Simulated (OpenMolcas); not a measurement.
# F, step by step

We compute a series of 9 runs (ROHF/def2-SVP, CASSCF(7,4)/def2-SVP, CASPT2(7,4)/def2-SVP, CASPT2[IPEA 0](7,4)/def2-SVP, SC-NEVPT2(7,4)/def2-SVP, PC-NEVPT2(7,4)/def2-SVP, MC-PDFT[tPBE](7,4)/def2-SVP, MC-PDFT[ftPBE](7,4)/def2-SVP, and more) of F. 

Program for the calculation: OpenMolcas 26.06.

104 further runs of the same task are left out: 104 set aside as unsound or not needed.

**1. The energy at ROHF/def2-SVP (run 1)**

The input, geom.xyz:

```xyz
1

F      0.000000     0.000000     0.000000
```

The input, step1.input:

```
* F Hartree-Fock
>>> EXPORT MOLCAS_PRINT=2

&GATEWAY
  BasLib = $CurrDir
  Coord = geom.xyz
  Basis = def2-SVP
  Group = NoSym

&SEWARD

&SCF
  UHF
  Spin = 2
  PrOrbitals = 0

&RASSCF
  FileOrb = $Project.UnaOrb
  Spin = 2
  Nactel = 1 0 0
  Inactive = 4
  Ras2 = 1
  OutOrbitals = Canonical
  OrbListing = Nothing
```

The basis set def2-SVP is read from a file made from the Basis Set Exchange's data (not shown).

Launch:

```
$ export MOLCAS_MEM=1860
$ pymolcas step1.input > step1.log
```

The program printed:

```text
--- Start Module: gateway ---
[...]
--- Stop Module: gateway /rc=_RC_ALL_IS_WELL_ ---
[...]
      Basis functions           14
[...]
--- Start Module: scf ---
[...]
       Convergence after   9 Iterations
[...]
::    Total SCF energy                                -99.2840512006
[...]
      Total spin, S                                     0.5012059072
[...]
--- Stop Module: scf /rc=_RC_ALL_IS_WELL_ ---
--- Start Module: rasscf ---
[...]
      Number of active orbitals                  1
[...]
      Spin quantum number                      0.5
[...]
      Active orbitals                            1
[...]
      Number of CSFs                             1
[...]
      Number of root(s) required                 1
[...]
      Convergence after  5 iterations
[...]
      printout of CI-coefficients larger than  0.05 for root  1
      energy=     -99.280473
      conf/sym  1     Coeff  Weight
             1  u   1.00000 1.00000
      Natural orbitals and occupation numbers for root  1
      sym 1:   1.000000
      ************************************************************************************************************************
      *                                                    Final results                                                     *
[...]
::    RASSCF root number  1 Total energy:    -99.28047308
[...]
      Total electronic charge=    9.000000
      Total            charge=   -0.000000
[...]
      Dipole Moment (debye):
      Origin of the operator (angstrom)=    0.0000    0.0000    0.0000
                   X= -2.1922E-16               Y= -4.8842E-16               Z= -3.3287E-16           Total=  6.3041E-16
      Quadrupole Moment (debye*angstrom):
[...]
--- Stop Module: rasscf /rc=_RC_ALL_IS_WELL_ ---
[...]
```

Run time: 2.2 s. Hardware: 1 thread of Arm Neoverse V1, shared host; peak memory 0.37 GiB.

**2. The F atom: a single-point energy at CASSCF(7,4)/def2-SVP (run 2)**

geom.xyz is that of step 1.

The input, step2.inp:

```
* F CASSCF
>>> EXPORT MOLCAS_PRINT=2

&gateway
  baslib = $CurrDir
  coord = geom.xyz
  basis = def2-SVP
  group = NoSym

&seward

&rasscf
  fileorb = $CurrDir/step1.RasOrb
  spin = 2
  nactel = 7 0 0
  inactive = 1
  ras2 = 4
  orblisting = Nothing
  orbappear = Compact
```

The basis set def2-SVP is read from a file made from the Basis Set Exchange's data (not shown).

Run the same way, it converges to -99.28047 Eh (log not shown).

Run 3 isn't shown in full; the table further down has it.

**3. The F atom: a single-point energy at CASPT2[IPEA 0](7,4)/def2-SVP (run 4)**

geom.xyz is that of step 2.

The input, step4.input:

```
&GATEWAY
 BasLib
 $CurrDir
 Coord
 geom.xyz
 Basis
 def2-SVP
 Group
 NoSym

&SEWARD

&RASSCF
 FileOrb
 $CurrDir/step2.RasOrb
 Spin
 2
 Nactel
 7 0 0
 Inactive
 1
 Ras2
 4
 OrbListing
 Nothing
 OrbAppear
 Compact

&CASPT2
 IPEA
 0
 Imaginary
 0.1
 Frozen
 1
```

The basis set def2-SVP is read from a file made from the Basis Set Exchange's data (not shown).

Launch:

```
$ export MOLCAS_MEM=1860
$ pymolcas step4.input > step4.log
```

The program printed (excerpt; [...] marks lines left out):

```text
--- Start Module: gateway ---
[...]
--- Stop Module: gateway /rc=_RC_ALL_IS_WELL_ ---
[...]
      Basis functions           14
[...]
--- Start Module: rasscf ---
[...]
      Number of active orbitals                  4
[...]
      Spin quantum number                      0.5
[...]
      Active orbitals                            4
[...]
      Number of CSFs                             4
[...]
      Number of root(s) required                 1
[...]
 ###    WARNING: Problems in orbital optimization.                           ###
 ###############################################################################
  Warning: In symmetry  1, orbital p=   2 has diagonal density matrix element D(p,p) close to two. (2 - D(p,p))=  0.000000E+00
[...]
 ###    WARNING: Problems in orbital optimization.                           ###
 ###############################################################################
  Warning: In symmetry  1, orbital p=   2 has diagonal density matrix element D(p,p) close to two. (2 - D(p,p))=  0.000000E+00
[...]
      Convergence after  4 iterations
[...]
      printout of CI-coefficients larger than  0.05 for root  1
      energy=     -99.280473
      conf/sym  1111     Coeff  Weight
             1  222u   1.00000 1.00000
      Natural orbitals and occupation numbers for root  1
      sym 1:   2.000000   2.000000   2.000000   1.000000
      ************************************************************************************************************************
      *                                                    Final results                                                     *
[...]
::    RASSCF root number  1 Total energy:    -99.28047308
[...]
      Total electronic charge=    9.000000
      Total            charge=   -0.000000
[...]
      Dipole Moment (debye):
      Origin of the operator (angstrom)=    0.0000    0.0000    0.0000
                   X= -2.1922E-16               Y= -4.8842E-16               Z= -3.3287E-16           Total=  6.3041E-16
      Quadrupole Moment (debye*angstrom):
[...]
--- Stop Module: rasscf /rc=_RC_ALL_IS_WELL_ ---
--- Start Module: caspt2 ---
[...]
      E2 (Variational):          -0.1463818843
      Total energy:             -99.4268549674
[...]
      Reference weight:           0.97268
[...]
::    CASPT2 Root  1     Total energy:    -99.42685497
[...]
--- Stop Module: caspt2 /rc=_RC_ALL_IS_WELL_ ---
[...]
```

Wall time 1.7 s (1 thread of Arm Neoverse V1, shared host); peak memory 0.37 GiB.

Runs 5 to 8 aren't shown in full; the table further down has their settings and results.

**4. The F atom: the energy at MRCI(7,4)/def2-SVP (run 9)**

geom.xyz is that of step 3.

The input, step9.input:

```
* F MRCI
>>> EXPORT MOLCAS_PRINT=2

&gateway
  baslib=$CurrDir
  coord=geom.xyz
  basis=def2-SVP
  group=NoSym

&seward

&rasscf
  fileorb=$CurrDir/step2.RasOrb
  spin=2
  nactel=7 0 0
  inactive=1
  ras2=4
  orblisting=Nothing
  orbappear=Compact

&motra
  lumorb
  frozen=1

&guga
  electrons=7
  spin=2
  inactive=0
  active=4
  ciall=1

&mrci
  sdci
```

The basis set def2-SVP is read from a file made from the Basis Set Exchange's data (not shown).

Run the same way, it converges to -99.43073 Eh (log not shown).

**5. All runs side by side**

| run | level | active rule | inactive | energy (Eh) | dipole moment (D) of the reference | wall time |
| --- | --- | --- | --- | --- | --- | --- |
| 1 | ROHF/def2-SVP | – | – | -99.280473 | 0.00 | 2.2 s |
| 2 | CASSCF(7,4)/def2-SVP | full valence | 1 | -99.280473 | 0.00 | 1.6 s |
| 3 | CASPT2(7,4)/def2-SVP | full valence | 1 | -99.424959 | 0.00 | 1.7 s |
| 4 | CASPT2[IPEA 0](7,4)/def2-SVP | full valence | 1 | -99.426855 | 0.00 | 1.7 s |
| 5 | SC-NEVPT2(7,4)/def2-SVP | full valence | 1 | -99.406070 | 0.00 | 1.7 s |
| 6 | PC-NEVPT2(7,4)/def2-SVP | full valence | 1 | -99.406346 | 0.00 | 1.7 s |
| 7 | MC-PDFT[tPBE](7,4)/def2-SVP | full valence | 1 | -99.530356 | 0.00 | 1.9 s |
| 8 | MC-PDFT[ftPBE](7,4)/def2-SVP | full valence | 1 | -99.561194 | 0.00 | 1.9 s |
| 9 | MRCI(7,4)/def2-SVP | full valence | 1 | -99.430731 | 0.00 | 1.8 s |

**6. Summary of results**

| quantity | value |
| --- | --- |
| F atom, run 9: total energy | -99.43073 Eh |
| F atom, run 9: dipole moment (CASSCF density) | 0.00 D |

What this shows: Below the ROHF energy at the same shape and in the same basis (def2-SVP): CASSCF(7,4) +0.0 mEh; CASPT2(7,4) -144.5 mEh; CASPT2[IPEA 0](7,4) -146.4 mEh; SC-NEVPT2(7,4) -125.6 mEh; PC-NEVPT2(7,4) -125.9 mEh; MRCI(7,4) -150.3 mEh. Active-space methods hold only the correlation inside their space unless a perturbation or CI step follows. All runs together took 16 s, the longest 2.2 s.
